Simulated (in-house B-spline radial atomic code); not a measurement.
**Pa: excited configurations**

Aim: the energies of several excited configurations of Pa above a reference configuration, each from its own self-consistent run.

Method: scalar-relativistic (spin-free one-electron X2C) HSE06, spin-polarised, spherical density, exact exchange averaged over the configuration, Fermi nucleus, basis-set limit. Code: in-house B-spline radial atomic code version 1.

**1. The system**

* element: protactinium (Z = 91)
* charge: 0
* electrons: 91
* configuration: [Rn] 5f2 6d1 7s2
* Hamiltonian: scalar-relativistic (X2C)
* nucleus: Fermi, rms radius 5.700 fm

Outer shells as boxes (Hund's rule):

[Rn] 5f2 6d1 7s2
```
[Rn] core
5f [↑ ][↑ ][  ][  ][  ][  ][  ]
6d [↑ ][  ][  ][  ][  ]
7s [↑↓]
```

Where spins are not typed, each open shell is filled with up spins first.

**2. The reference configuration**

The run's settings:

```ini
Z = 91
electrons = 91.0
configuration = [Rn] 5f2 6d1 7s2
hamiltonian = x2c
method = hse06
spin_polarised = True
nucleus = fermi
rms_radius = 5.699522479557397
mass_number = 231
atomic_mass = 231.0358825
speed_of_light = 137.035999084
exact_exchange = averaged over the configuration
```

Command:

```console
> python run_scf.py task.json out
```

One command runs all members of the session, one after another, from task.json.

Main fields of the result record, rounded:

```text
status: converged
scf [iteration, energy, orbital gradient]:
  - [1, -27210.3084473, 1.36]
  - [2, -27212.7741639, 0.193]
  - [3, -27214.268837, 0.0511]
  - [4, -27214.3945975, 0.0188]
  - [5, -27214.4052436, 0.00853]
  - [6, -27214.4081488, 0.00238]
  - [7, -27214.4083344, 0.000962]
  - [8, -27214.4083774, 0.000248]
  - [9, -27214.4083812, 2.56e-05]
  - [10, -27214.4083813, 1.33e-06]
  - [11, -27214.4083813, 1.88e-07]
energy [hartree]: {"total": -27214.4083813, "kinetic": 33143.2029505, "nuclear": -70092.8320573, "coulomb": 10210.4341656, "exact_exchange": -115.553698201, "xc": -359.659741946}
orbitals [hartree, bohr; first row names the columns]:
  - ["name", "occ", "eps", "<r>", "<r^2>", "<1/r>", "r_max"]
  - ["1s up", 1.0, -4138.9205, 0.01294, 0.00024156, 138.51, 0.0072154]
  - ["1s down", 1.0, -4138.9205, 0.01294, 0.00024156, 138.51, 0.0072154]
  - ["2s up", 1.0, -772.00069, 0.057246, 0.0039563, 33.087, 0.048896]
  - ["2s down", 1.0, -772.00016, 0.057246, 0.0039563, 33.087, 0.048896]
  - ["2p up", 3.0, -648.98612, 0.053298, 0.003499, 24.411, 0.040985]
  - ["2p down", 3.0, -648.98566, 0.053298, 0.003499, 24.411, 0.040985]
  - ["3s up", 1.0, -194.97444, 0.14955, 0.025758, 11.693, 0.13908]
  - ["3s down", 1.0, -194.9676, 0.14955, 0.025757, 11.693, 0.13908]
  - ["3p up", 3.0, -160.42694, 0.15303, 0.027296, 9.4319, 0.14082]
  - ["3p down", 3.0, -160.41956, 0.15303, 0.027295, 9.4321, 0.14082]
  - ["3d up", 5.0, -127.66767, 0.14019, 0.022987, 8.5443, 0.11544]
  - ["3d down", 5.0, -127.66082, 0.14019, 0.022986, 8.5445, 0.11543]
  - ["4s up", 1.0, -49.726634, 0.32577, 0.11992, 4.9013, 0.31026]
  - ["4s down", 1.0, -49.721953, 0.32579, 0.11993, 4.9009, 0.31027]
  - ["4p up", 3.0, -38.31276, 0.34884, 0.13836, 4.1071, 0.3295]
  - ["4p down", 3.0, -38.308828, 0.34885, 0.13836, 4.1068, 0.32951]
  - ["4d up", 5.0, -25.967057, 0.364, 0.15258, 3.6482, 0.33411]
  - ["4d down", 5.0, -25.962588, 0.364, 0.15257, 3.648, 0.33412]
  - ["5s up", 1.0, -11.072122, 0.68477, 0.52402, 2.1196, 0.6487]
  - ["5s down", 1.0, -11.047498, 0.68404, 0.52289, 2.1226, 0.64835]
  - ["5p up", 3.0, -7.530129, 0.76692, 0.65996, 1.7815, 0.71693]
  - ["5p down", 3.0, -7.4959606, 0.76577, 0.65795, 1.7848, 0.71631]
  - ["4f up", 7.0, -13.10294, 0.36235, 0.15394, 3.2852, 0.29126]
  - ["4f down", 7.0, -13.094421, 0.36234, 0.15391, 3.285, 0.29131]
  - ["5d up", 5.0, -3.5529098, 0.90904, 0.93873, 1.4544, 0.81677]
  - ["5d down", 5.0, -3.5028049, 0.90681, 0.93403, 1.4585, 0.81544]
  - ["6s up", 1.0, -1.7735989, 1.5198, 2.5801, 0.88176, 1.3918]
  - ["6s down", 1.0, -1.7210545, 1.5207, 2.5838, 0.8808, 1.3912]
  - ["6p up", 3.0, -0.8965385, 1.8586, 3.8898, 0.69657, 1.6494]
  - ["6p down", 3.0, -0.84567697, 1.8654, 3.9203, 0.69362, 1.6503]
  - ["5f up", 2.0, -0.1408625, 1.5861, 3.1992, 0.85764, 1.1136]
  - ["6d up", 1.0, -0.11489558, 3.2483, 12.525, 0.39803, 2.4643]
  - ["7s up", 1.0, -0.1664267, 4.1336, 19.268, 0.30426, 3.577]
  - ["7s down", 1.0, -0.14724414, 4.2584, 20.497, 0.29436, 3.6563]
sum_r [bohr^k]: {"-1": 810.1383, "1": 58.60798, "2": 106.872}
```

Run time: 3.8 s. Hardware: 1 thread, shared host.

**3. Configuration [Rn] 5f1 6d1 7s2 7p1**

Settings: those of step 2 with these lines changed.

```diff
@@ -2,3 +2,3 @@
 electrons = 91.0
-configuration = [Rn] 5f2 6d1 7s2
+configuration = [Rn] 5f1 6d1 7s2 7p1
 hamiltonian = x2c
```

From the record:

```text
status: converged
scf [iteration, energy, orbital gradient]:
  - [1, -27210.5333839, 1.36]
  - [2, -27213.1559785, 0.154]
  - [3, -27214.188202, 0.0476]
  - [4, -27214.2863954, 0.0186]
  - [5, -27214.2938725, 0.00646]
  - [6, -27214.2960244, 0.00167]
  - [7, -27214.2961572, 0.000467]
  - [8, -27214.2961657, 9.59e-05]
  - [9, -27214.2961662, 1.14e-05]
  - [10, -27214.2961662, 9.27e-07]
  - [11, -27214.2961662, 6.96e-08]
energy [hartree]: {"total": -27214.2961662, "kinetic": 33143.6108967, "nuclear": -70070.7881236, "coulomb": 10187.7747483, "exact_exchange": -115.503616544, "xc": -359.390071019}
orbitals [hartree, bohr; first row names the columns]:
  - ["name", "occ", "eps", "<r>"]
  - ["1s up", 1.0, -4139.1674, 0.01294]
  - ["1s down", 1.0, -4139.1673, 0.01294]
  - ["2s up", 1.0, -772.25986, 0.057246]
  - ["2s down", 1.0, -772.25905, 0.057246]
  - ["2p up", 3.0, -649.24439, 0.053299]
  - ["2p down", 3.0, -649.24358, 0.053299]
  - ["3s up", 1.0, -195.24457, 0.14955]
  - ["3s down", 1.0, -195.24041, 0.14955]
  - ["3p up", 3.0, -160.69679, 0.15303]
  - ["3p down", 3.0, -160.69226, 0.15303]
  - ["3d up", 5.0, -127.93697, 0.1402]
  - ["3d down", 5.0, -127.93261, 0.14019]
  - ["4s up", 1.0, -49.995534, 0.32577]
  - ["4s down", 1.0, -49.992296, 0.32578]
  - ["4p up", 3.0, -38.581277, 0.34884]
  - ["4p down", 3.0, -38.578451, 0.34884]
  - ["4d up", 5.0, -26.235247, 0.36399]
  - ["4d down", 5.0, -26.232014, 0.36399]
  - ["5s up", 1.0, -11.334198, 0.68417]
  - ["5s down", 1.0, -11.318229, 0.68379]
  - ["5p up", 3.0, -7.7851935, 0.76567]
  - ["5p down", 3.0, -7.7640063, 0.76509]
  - ["4f up", 7.0, -13.370829, 0.36233]
  - ["4f down", 7.0, -13.365413, 0.36231]
  - ["5d up", 5.0, -3.792408, 0.90509]
  - ["5d down", 5.0, -3.7626604, 0.90383]
  - ["6s up", 1.0, -1.9636613, 1.4999]
  - ["6s down", 1.0, -1.9278795, 1.4986]
  - ["6p up", 3.0, -1.0573151, 1.8123]
  - ["6p down", 3.0, -1.0186093, 1.8121]
  - ["5f up", 1.0, -0.3369492, 1.4531]
  - ["6d up", 1.0, -0.21023344, 2.8687]
  - ["7s up", 1.0, -0.23244538, 3.8467]
  - ["7s down", 1.0, -0.20146675, 3.8619]
  - ["7p up", 1.0, -0.091604532, 5.2637]
sum_r [bohr^k]: {"-1": 809.897, "1": 60.70685, "2": 123.4797}
energy_minus_base [hartree]: 0.1122151
```

Wall time 3.9 s (1 thread, shared host).

energy_minus_base is the energy less that of the reference run.

Radial density 4πr²n(r) and radial functions P(r) = rR(r):

| r (bohr) | 4πr²n | 5f up | 6d up | 7p up |
| --- | --- | --- | --- | --- |
| 0.00193 | 68.02 | 0.0000 | 0.0000 | 0.0024 |
| 0.00312 | 100.2 | 0.0000 | 0.0002 | 0.0047 |
| 0.00506 | 130.2 | 0.0000 | 0.0006 | 0.0094 |
| 0.00819 | 139.2 | 0.0001 | 0.0019 | 0.0178 |
| 0.0133 | 121.3 | 0.0003 | 0.0064 | 0.0314 |
| 0.0215 | 120.8 | 0.0017 | 0.0193 | 0.0466 |
| 0.0348 | 169.3 | 0.0081 | 0.0512 | 0.0481 |
| 0.0564 | 160.0 | 0.0348 | 0.1066 | 0.0087 |
| 0.0914 | 150.1 | 0.1195 | 0.1388 | -0.0585 |
| 0.148 | 151.1 | 0.2931 | 0.0278 | -0.0364 |
| 0.240 | 108.5 | 0.4253 | -0.1787 | 0.0865 |
| 0.388 | 92.20 | 0.1753 | -0.0659 | 0.0065 |
| 0.629 | 38.94 | -0.4705 | 0.2882 | -0.1405 |
| 1.02 | 19.54 | -0.8765 | 0.0854 | 0.0996 |
| 1.65 | 8.276 | -0.6990 | -0.5014 | 0.2019 |
| 2.68 | 2.296 | -0.3056 | -0.6294 | -0.2034 |
| 4.33 | 0.9114 | -0.0743 | -0.3340 | -0.5001 |
| 7.02 | 0.1561 | -0.0078 | -0.0755 | -0.3207 |
| 11.4 | 0.005399 | -0.0002 | -0.0051 | -0.0715 |
| 18.4 | 1.554e-05 | 0.0000 | -0.0001 | -0.0039 |

On the record's full grid the radial density has clear maxima near r = 0.0082, 0.044, 0.12, 0.30 bohr.

**4. Configuration [Rn] 5f2 6d1 7s1 7f1**

Settings: those of step 3 with these lines changed.

```diff
@@ -2,3 +2,3 @@
 electrons = 91.0
-configuration = [Rn] 5f1 6d1 7s2 7p1
+configuration = [Rn] 5f2 6d1 7s1 7f1
 hamiltonian = x2c
```

From the record:

```text
status: converged
scf [iteration, energy, orbital gradient]:
  - [1, -27209.7692324, 1.36]
  - [2, -27212.6958804, 0.186]
  - [3, -27214.0833029, 0.0505]
  - [4, -27214.2024175, 0.0189]
  - [5, -27214.214292, 0.00766]
  - [6, -27214.2174881, 0.0019]
  - [7, -27214.2178546, 0.000629]
  - [8, -27214.2178778, 0.000155]
  - [9, -27214.2178887, 0.000151]
  - [10, -27214.2178997, 0.00012]
  - [11, -27214.2179232, 3.5e-05]
  - [12, -27214.2179289, 3.59e-05]
  - [13, -27214.2179324, 1.2e-05]
  - [14, -27214.217933, 6.58e-06]
  - [15, -27214.2179331, 1.08e-06]
  - [16, -27214.2179331, 1.49e-07]
energy [hartree]: {"total": -27214.2179331, "kinetic": 33142.9269345, "nuclear": -70077.0641944, "coulomb": 10195.0308626, "exact_exchange": -115.543409098, "xc": -359.568126724}
orbitals [hartree, bohr; first row names the columns]:
  - ["name", "occ", "eps", "<r>"]
  - ["1s up", 1.0, -4139.0924, 0.01294]
  - ["1s down", 1.0, -4139.0919, 0.01294]
  - ["2s up", 1.0, -772.17163, 0.057246]
  - ["2s down", 1.0, -772.17065, 0.057246]
  - ["2p up", 3.0, -649.157, 0.053298]
  - ["2p down", 3.0, -649.15631, 0.053298]
  - ["3s up", 1.0, -195.14515, 0.14955]
  - ["3s down", 1.0, -195.13783, 0.14955]
  - ["3p up", 3.0, -160.59761, 0.15303]
  - ["3p down", 3.0, -160.58994, 0.15303]
  - ["3d up", 5.0, -127.83833, 0.14019]
  - ["3d down", 5.0, -127.83121, 0.14019]
  - ["4s up", 1.0, -49.897441, 0.32577]
  - ["4s down", 1.0, -49.892042, 0.32579]
  - ["4p up", 3.0, -38.483508, 0.34884]
  - ["4p down", 3.0, -38.479129, 0.34885]
  - ["4d up", 5.0, -26.137813, 0.364]
  - ["4d down", 5.0, -26.132882, 0.364]
  - ["5s up", 1.0, -11.243159, 0.68476]
  - ["5s down", 1.0, -11.216881, 0.68406]
  - ["5p up", 3.0, -7.7011219, 0.76693]
  - ["5p down", 3.0, -7.6656327, 0.76571]
  - ["4f up", 7.0, -13.273672, 0.36235]
  - ["4f down", 7.0, -13.264709, 0.36234]
  - ["5d up", 5.0, -3.7240251, 0.90907]
  - ["5d down", 5.0, -3.6721694, 0.90673]
  - ["6s up", 1.0, -1.9460978, 1.5203]
  - ["6s down", 1.0, -1.8880704, 1.5206]
  - ["6p up", 3.0, -1.0699239, 1.8582]
  - ["6p down", 3.0, -1.0112531, 1.8526]
  - ["5f up", 2.0, -0.31261153, 1.5664]
  - ["6d up", 1.0, -0.27791222, 2.991]
  - ["7s up", 1.0, -0.3118816, 3.8306]
  - ["7f up", 1.0, -0.014781975, 27.243]
sum_r [bohr^k]: {"-1": 809.9644, "1": 80.95301, "2": 926.1322}
energy_minus_base [hartree]: 0.190448159
```

Run time: 19 s. Hardware: 1 thread, shared host.

[end of part 1 of 2]
